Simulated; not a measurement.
Born–Oppenheimer molecular dynamics of a periodic cell of 25 atoms, Mg₁₂ClO₁₂ (surface MgO(111), adsorbate Cl). It starts from a relaxed structure.

Level of theory: DFT PBE-D3(BJ), scalar-relativistic, plane waves, PAW. Settings: PAW set soft_1, cutoff 420 eV, k mesh 2x2x1, fermi-dirac smearing 0.02 eV, spin collinear.

```
ensemble        : NVT, Nosé–Hoover chain
time step       : 1 fs
steps asked     : 130
set temperature : 500 K
thermostat      : time constant 200 fs, chain length 5
atoms held      : 1 to 8
seed            : 705828
```

Frames 2 fs apart, positions in Å, forces in eV/Å.

Velocities at 50 fs (Å/ps):

```
Mg 0.00 0.00 0.00
O 0.00 0.00 0.00
Mg 0.00 0.00 0.00
O 0.00 0.00 0.00
Mg 0.00 0.00 0.00
O 0.00 0.00 0.00
Mg 0.00 0.00 0.00
O 0.00 0.00 0.00
Mg 2.90 0.21 3.90
O 0.63 0.01 1.18
Mg 2.11 2.86 1.10
O 5.28 -6.13 2.38
Mg -0.84 -2.83 1.48
O -4.85 -2.97 -7.70
Mg -2.59 1.02 2.74
O -6.98 2.77 -0.18
Mg -1.60 -1.98 3.46
O 3.85 1.05 -1.70
Mg 3.40 2.92 -1.00
O -7.47 2.83 5.38
Mg -3.33 -0.91 -2.45
O 4.22 -4.58 -3.92
Mg -1.28 0.24 -0.83
O -1.94 -0.55 0.79
Cl 1.22 1.95 0.48
```

```xyz
25
Lattice="6.0080 0.0000 0.0000 3.0040 5.2031 0.0000 0.0000 0.0000 19.1319" Properties=species:S:1:pos:R:3:forces:R:3 time_fs=50 energy_less_start_eV=0.623 T=223
Mg 0.000 0.000 1.000 0.07 -0.08 1.52
O 4.506 4.336 2.226 -0.14 -0.02 -1.25
Mg 1.502 2.602 1.000 -0.03 0.04 1.59
O 3.004 1.734 2.226 -0.16 -0.05 -1.72
Mg 3.004 0.000 1.000 -0.08 -0.13 1.55
O 7.510 4.336 2.226 0.11 -0.05 -1.85
Mg 4.506 2.602 1.000 0.02 0.15 1.51
O 6.008 1.734 2.226 0.06 -0.09 -1.76
Mg 5.964 3.376 3.667 -0.42 0.79 -0.36
O 7.467 2.631 4.623 0.76 -1.16 -0.04
Mg 4.478 0.884 3.540 -0.10 -0.87 -0.75
O 5.869 0.139 4.662 1.16 -1.45 -0.51
Mg 3.017 3.443 3.639 0.02 0.64 0.16
O 4.470 2.455 4.555 -0.39 1.14 0.83
Mg 1.491 0.796 3.578 0.02 -0.06 0.54
O 6.104 5.162 4.598 -1.16 0.55 0.02
Mg 2.889 1.685 5.966 0.73 0.49 0.06
O 4.483 0.822 6.994 -0.24 0.29 0.12
Mg 4.448 4.328 7.603 0.26 0.43 -0.51
O 6.015 3.395 6.896 -0.55 0.13 0.42
Mg 6.028 1.613 5.989 -0.04 0.71 0.10
O 1.518 1.067 7.201 -0.27 -0.96 -0.19
Mg 7.434 4.300 5.878 0.13 0.14 0.29
O 2.862 3.491 6.929 0.44 -0.43 0.15
Cl 4.633 0.995 8.651 -0.21 -0.14 0.08
25
Lattice="6.0080 0.0000 0.0000 3.0040 5.2031 0.0000 0.0000 0.0000 19.1319" Properties=species:S:1:pos:R:3:forces:R:3 time_fs=52 energy_less_start_eV=0.586 T=241
Mg 0.000 0.000 1.000 0.08 -0.08 1.54
O 4.506 4.336 2.226 -0.14 -0.01 -1.29
Mg 1.502 2.602 1.000 -0.03 0.04 1.61
O 3.004 1.734 2.226 -0.18 -0.06 -1.77
Mg 3.004 0.000 1.000 -0.08 -0.14 1.59
O 7.510 4.336 2.226 0.11 -0.04 -1.82
Mg 4.506 2.602 1.000 0.03 0.16 1.53
O 6.008 1.734 2.226 0.08 -0.10 -1.74
Mg 5.969 3.377 3.675 -0.54 0.82 -0.46
O 7.469 2.629 4.625 0.66 -1.13 0.00
Mg 4.482 0.889 3.542 -0.13 -1.12 -0.80
O 5.881 0.125 4.666 0.92 -1.30 -0.56
Mg 3.015 3.438 3.642 0.03 0.70 0.08
O 4.460 2.450 4.541 -0.20 1.24 1.04
Mg 1.486 0.798 3.584 0.07 -0.11 0.46
O 6.089 5.168 4.598 -0.92 0.48 0.05
Mg 2.886 1.681 5.973 0.79 0.53 -0.03
O 4.490 0.825 6.991 -0.30 0.26 0.21
Mg 4.455 4.335 7.601 0.03 0.39 -0.46
O 6.000 3.401 6.907 -0.27 0.00 0.21
Mg 6.021 1.612 5.984 0.09 0.77 0.20
O 1.526 1.057 7.193 -0.42 -0.85 -0.15
Mg 7.432 4.301 5.877 0.07 0.10 0.37
O 2.859 3.490 6.931 0.48 -0.39 0.17
Cl 4.635 0.999 8.652 -0.21 -0.15 0.00
25
Lattice="6.0080 0.0000 0.0000 3.0040 5.2031 0.0000 0.0000 0.0000 19.1319" Properties=species:S:1:pos:R:3:forces:R:3 time_fs=54 energy_less_start_eV=0.552 T=257
Mg 0.000 0.000 1.000 0.08 -0.09 1.56
O 4.506 4.336 2.226 -0.14 0.00 -1.34
Mg 1.502 2.602 1.000 -0.04 0.04 1.62
O 3.004 1.734 2.226 -0.19 -0.06 -1.81
Mg 3.004 0.000 1.000 -0.09 -0.15 1.62
O 7.510 4.336 2.226 0.10 -0.04 -1.79
Mg 4.506 2.602 1.000 0.04 0.17 1.56
O 6.008 1.734 2.226 0.09 -0.10 -1.71
Mg 5.974 3.380 3.682 -0.64 0.83 -0.53
O 7.473 2.625 4.628 0.52 -1.05 0.04
Mg 4.486 0.892 3.542 -0.14 -1.31 -0.81
O 5.895 0.108 4.669 0.64 -1.11 -0.58
Mg 3.014 3.434 3.646 0.03 0.75 -0.01
O 4.449 2.449 4.529 0.01 1.26 1.21
Mg 1.481 0.800 3.590 0.12 -0.15 0.37
O 6.071 5.176 4.598 -0.64 0.39 0.08
Mg 2.885 1.678 5.980 0.83 0.56 -0.12
O 4.497 0.828 6.988 -0.35 0.22 0.29
Mg 4.462 4.341 7.597 -0.22 0.33 -0.38
O 5.984 3.406 6.919 0.03 -0.14 0.00
Mg 6.015 1.612 5.980 0.22 0.80 0.27
O 1.533 1.045 7.185 -0.55 -0.71 -0.12
Mg 7.429 4.301 5.876 0.01 0.05 0.45
O 2.857 3.487 6.933 0.51 -0.35 0.19
Cl 4.638 1.002 8.653 -0.21 -0.16 -0.08
25
Lattice="6.0080 0.0000 0.0000 3.0040 5.2031 0.0000 0.0000 0.0000 19.1319" Properties=species:S:1:pos:R:3:forces:R:3 time_fs=56 energy_less_start_eV=0.524 T=270
Mg 0.000 0.000 1.000 0.08 -0.09 1.58
O 4.506 4.336 2.226 -0.14 0.01 -1.39
Mg 1.502 2.602 1.000 -0.05 0.05 1.64
O 3.004 1.734 2.226 -0.19 -0.07 -1.85
Mg 3.004 0.000 1.000 -0.09 -0.15 1.66
O 7.510 4.336 2.226 0.09 -0.03 -1.75
Mg 4.506 2.602 1.000 0.04 0.18 1.58
O 6.008 1.734 2.226 0.09 -0.10 -1.68
Mg 5.978 3.383 3.688 -0.71 0.82 -0.58
O 7.478 2.619 4.630 0.34 -0.93 0.07
Mg 4.490 0.893 3.541 -0.16 -1.42 -0.78
O 5.911 0.088 4.670 0.33 -0.88 -0.57
Mg 3.012 3.431 3.649 0.02 0.79 -0.09
O 4.439 2.450 4.520 0.23 1.17 1.32
Mg 1.476 0.801 3.597 0.16 -0.18 0.27
O 6.052 5.184 4.598 -0.33 0.28 0.11
Mg 2.885 1.676 5.987 0.85 0.59 -0.20
O 4.503 0.831 6.986 -0.39 0.18 0.34
Mg 4.469 4.349 7.594 -0.47 0.27 -0.28
O 5.968 3.412 6.931 0.35 -0.29 -0.21
Mg 6.009 1.613 5.976 0.34 0.81 0.32
O 1.539 1.030 7.176 -0.67 -0.52 -0.10
Mg 7.427 4.302 5.876 -0.04 0.01 0.53
O 2.856 3.484 6.935 0.51 -0.30 0.20
Cl 4.639 1.006 8.653 -0.20 -0.17 -0.14
25
Lattice="6.0080 0.0000 0.0000 3.0040 5.2031 0.0000 0.0000 0.0000 19.1319" Properties=species:S:1:pos:R:3:forces:R:3 time_fs=58 energy_less_start_eV=0.509 T=278
Mg 0.000 0.000 1.000 0.09 -0.10 1.60
O 4.506 4.336 2.226 -0.13 0.01 -1.44
Mg 1.502 2.602 1.000 -0.05 0.05 1.65
O 3.004 1.734 2.226 -0.18 -0.07 -1.90
Mg 3.004 0.000 1.000 -0.10 -0.16 1.68
O 7.510 4.336 2.226 0.08 -0.02 -1.72
Mg 4.506 2.602 1.000 0.05 0.18 1.60
O 6.008 1.734 2.226 0.09 -0.11 -1.65
Mg 5.980 3.388 3.693 -0.75 0.79 -0.61
O 7.484 2.610 4.633 0.13 -0.78 0.09
Mg 4.493 0.892 3.539 -0.18 -1.43 -0.70
O 5.928 0.066 4.670 0.02 -0.63 -0.53
Mg 3.010 3.429 3.652 0.01 0.80 -0.17
O 4.429 2.454 4.514 0.46 0.99 1.38
Mg 1.472 0.803 3.605 0.19 -0.19 0.16
O 6.032 5.193 4.598 0.00 0.16 0.15
Mg 2.886 1.675 5.993 0.84 0.61 -0.27
O 4.508 0.835 6.985 -0.43 0.13 0.37
Mg 4.475 4.356 7.590 -0.72 0.18 -0.16
O 5.952 3.417 6.942 0.67 -0.44 -0.41
Mg 6.003 1.616 5.972 0.45 0.79 0.35
O 1.543 1.015 7.167 -0.75 -0.29 -0.10
Mg 7.425 4.303 5.877 -0.07 -0.04 0.60
O 2.856 3.479 6.938 0.49 -0.24 0.20
Cl 4.641 1.009 8.654 -0.20 -0.18 -0.18
25
Lattice="6.0080 0.0000 0.0000 3.0040 5.2031 0.0000 0.0000 0.0000 19.1319" Properties=species:S:1:pos:R:3:forces:R:3 time_fs=60 energy_less_start_eV=0.508 T=279
Mg 0.000 0.000 1.000 0.09 -0.10 1.61
O 4.506 4.336 2.226 -0.12 0.01 -1.49
Mg 1.502 2.602 1.000 -0.05 0.05 1.66
O 3.004 1.734 2.226 -0.17 -0.07 -1.93
Mg 3.004 0.000 1.000 -0.10 -0.17 1.70
O 7.510 4.336 2.226 0.07 -0.02 -1.68
Mg 4.506 2.602 1.000 0.05 0.19 1.62
O 6.008 1.734 2.226 0.08 -0.11 -1.62
Mg 5.981 3.394 3.697 -0.77 0.74 -0.62
O 7.490 2.599 4.636 -0.08 -0.60 0.09
Mg 4.496 0.888 3.536 -0.20 -1.35 -0.58
O 5.944 0.043 4.669 -0.30 -0.36 -0.47
Mg 3.009 3.429 3.655 -0.01 0.78 -0.25
O 4.420 2.461 4.511 0.69 0.73 1.37
Mg 1.467 0.804 3.613 0.21 -0.20 0.05
O 6.012 5.202 4.599 0.35 0.04 0.18
Mg 2.889 1.675 5.999 0.81 0.61 -0.32
O 4.512 0.840 6.984 -0.45 0.07 0.38
Mg 4.480 4.364 7.585 -0.94 0.05 -0.04
O 5.938 3.420 6.952 0.96 -0.58 -0.58
Mg 5.998 1.619 5.969 0.54 0.75 0.37
O 1.545 0.999 7.158 -0.80 -0.02 -0.12
Mg 7.422 4.304 5.878 -0.08 -0.09 0.66
O 2.857 3.475 6.942 0.44 -0.19 0.20
Cl 4.643 1.012 8.655 -0.19 -0.19 -0.19
25
Lattice="6.0080 0.0000 0.0000 3.0040 5.2031 0.0000 0.0000 0.0000 19.1319" Properties=species:S:1:pos:R:3:forces:R:3 time_fs=62 energy_less_start_eV=0.522 T=274
Mg 0.000 0.000 1.000 0.10 -0.10 1.62
O 4.506 4.336 2.226 -0.11 0.01 -1.53
Mg 1.502 2.602 1.000 -0.06 0.05 1.67
O 3.004 1.734 2.226 -0.16 -0.08 -1.96
Mg 3.004 0.000 1.000 -0.11 -0.17 1.71
O 7.510 4.336 2.226 0.05 -0.02 -1.64
Mg 4.506 2.602 1.000 0.05 0.20 1.64
O 6.008 1.734 2.226 0.07 -0.11 -1.59
Mg 5.981 3.402 3.700 -0.76 0.67 -0.61
O 7.496 2.587 4.639 -0.29 -0.39 0.09
Mg 4.499 0.883 3.532 -0.23 -1.19 -0.43
O 5.960 0.018 4.667 -0.60 -0.08 -0.39
Mg 3.007 3.430 3.657 -0.03 0.73 -0.32
O 4.412 2.469 4.512 0.89 0.43 1.32
Mg 1.463 0.805 3.621 0.21 -0.19 -0.07
O 5.993 5.212 4.600 0.69 -0.09 0.22
Mg 2.893 1.677 6.005 0.75 0.60 -0.36
O 4.515 0.844 6.985 -0.46 0.01 0.35
Mg 4.483 4.373 7.581 -1.11 -0.12 0.07
O 5.927 3.423 6.961 1.20 -0.69 -0.71
Mg 5.994 1.625 5.967 0.61 0.70 0.37
O 1.546 0.983 7.148 -0.82 0.29 -0.16
Mg 7.419 4.304 5.881 -0.07 -0.14 0.71
O 2.860 3.470 6.946 0.39 -0.12 0.19
Cl 4.644 1.015 8.655 -0.18 -0.19 -0.19
25
Lattice="6.0080 0.0000 0.0000 3.0040 5.2031 0.0000 0.0000 0.0000 19.1319" Properties=species:S:1:pos:R:3:forces:R:3 time_fs=64 energy_less_start_eV=0.548 T=263
Mg 0.000 0.000 1.000 0.11 -0.11 1.62
O 4.506 4.336 2.226 -0.10 0.01 -1.57
Mg 1.502 2.602 1.000 -0.06 0.05 1.68
O 3.004 1.734 2.226 -0.14 -0.08 -1.98
Mg 3.004 0.000 1.000 -0.12 -0.17 1.71
O 7.510 4.336 2.226 0.03 -0.01 -1.60
Mg 4.506 2.602 1.000 0.05 0.20 1.65
O 6.008 1.734 2.226 0.05 -0.12 -1.57
Mg 5.980 3.410 3.702 -0.74 0.59 -0.59
O 7.501 2.574 4.642 -0.47 -0.17 0.08
Mg 4.502 0.876 3.527 -0.26 -0.98 -0.27
O 5.974 -0.006 4.663 -0.88 0.20 -0.29
Mg 3.006 3.432 3.659 -0.04 0.63 -0.38
O 4.407 2.479 4.516 1.05 0.10 1.23
Mg 1.459 0.805 3.629 0.21 -0.18 -0.19
O 5.975 5.221 4.601 1.01 -0.22 0.26
Mg 2.898 1.679 6.010 0.67 0.58 -0.39
O 4.516 0.849 6.986 -0.46 -0.05 0.30
Mg 4.485 4.381 7.576 -1.22 -0.34 0.18
O 5.918 3.423 6.968 1.37 -0.75 -0.79
Mg 5.991 1.631 5.965 0.67 0.63 0.36
O 1.544 0.967 7.138 -0.81 0.62 -0.21
Mg 7.417 4.305 5.885 -0.05 -0.19 0.74
O 2.863 3.464 6.951 0.31 -0.06 0.18
Cl 4.645 1.018 8.655 -0.17 -0.20 -0.16
25
Lattice="6.0080 0.0000 0.0000 3.0040 5.2031 0.0000 0.0000 0.0000 19.1319" Properties=species:S:1:pos:R:3:forces:R:3 time_fs=66 energy_less_start_eV=0.580 T=249
Mg 0.000 0.000 1.000 0.12 -0.11 1.61
O 4.506 4.336 2.226 -0.09 0.01 -1.60
Mg 1.502 2.602 1.000 -0.06 0.05 1.69
O 3.004 1.734 2.226 -0.12 -0.08 -1.99
Mg 3.004 0.000 1.000 -0.13 -0.16 1.71
O 7.510 4.336 2.226 0.02 -0.02 -1.56
Mg 4.506 2.602 1.000 0.05 0.20 1.66
O 6.008 1.734 2.226 0.04 -0.12 -1.55
Mg 5.978 3.420 3.703 -0.71 0.49 -0.56
O 7.505 2.560 4.646 -0.63 0.06 0.05
Mg 4.504 0.867 3.521 -0.29 -0.75 -0.11
O 5.987 -0.030 4.659 -1.11 0.47 -0.19
Mg 3.004 3.435 3.660 -0.05 0.48 -0.42
O 4.405 2.489 4.523 1.16 -0.20 1.11
Mg 1.456 0.805 3.637 0.19 -0.16 -0.29
O 5.960 5.230 4.604 1.30 -0.34 0.29
Mg 2.904 1.681 6.014 0.57 0.55 -0.41
O 4.517 0.853 6.989 -0.44 -0.11 0.23
Mg 4.484 4.388 7.572 -1.25 -0.60 0.26
O 5.913 3.422 6.974 1.44 -0.76 -0.82
Mg 5.989 1.638 5.963 0.69 0.56 0.34
O 1.541 0.953 7.128 -0.76 0.95 -0.27
Mg 7.414 4.305 5.890 -0.01 -0.22 0.76
O 2.868 3.458 6.956 0.23 -0.01 0.17
Cl 4.646 1.020 8.655 -0.16 -0.19 -0.11
```

Of the whole run (130 fs, mean temperature of the second half 267 K): The conserved energy stayed within 0.077 meV per atom of its start (net change 0.051 meV per atom), so the integration is sound. The mean temperature of the second half is 47 % below the set value. A run of 0.13 ps of so small a system gives no equilibrium averages. Limits of this set-up: coarse k mesh, thin slab, slab without dipole correction, a typed lattice constant that wasn't relaxed here.

Time of the run: 29 min on 4 threads of Arm Neoverse V1, on a shared host, peak memory 1.6 GiB.
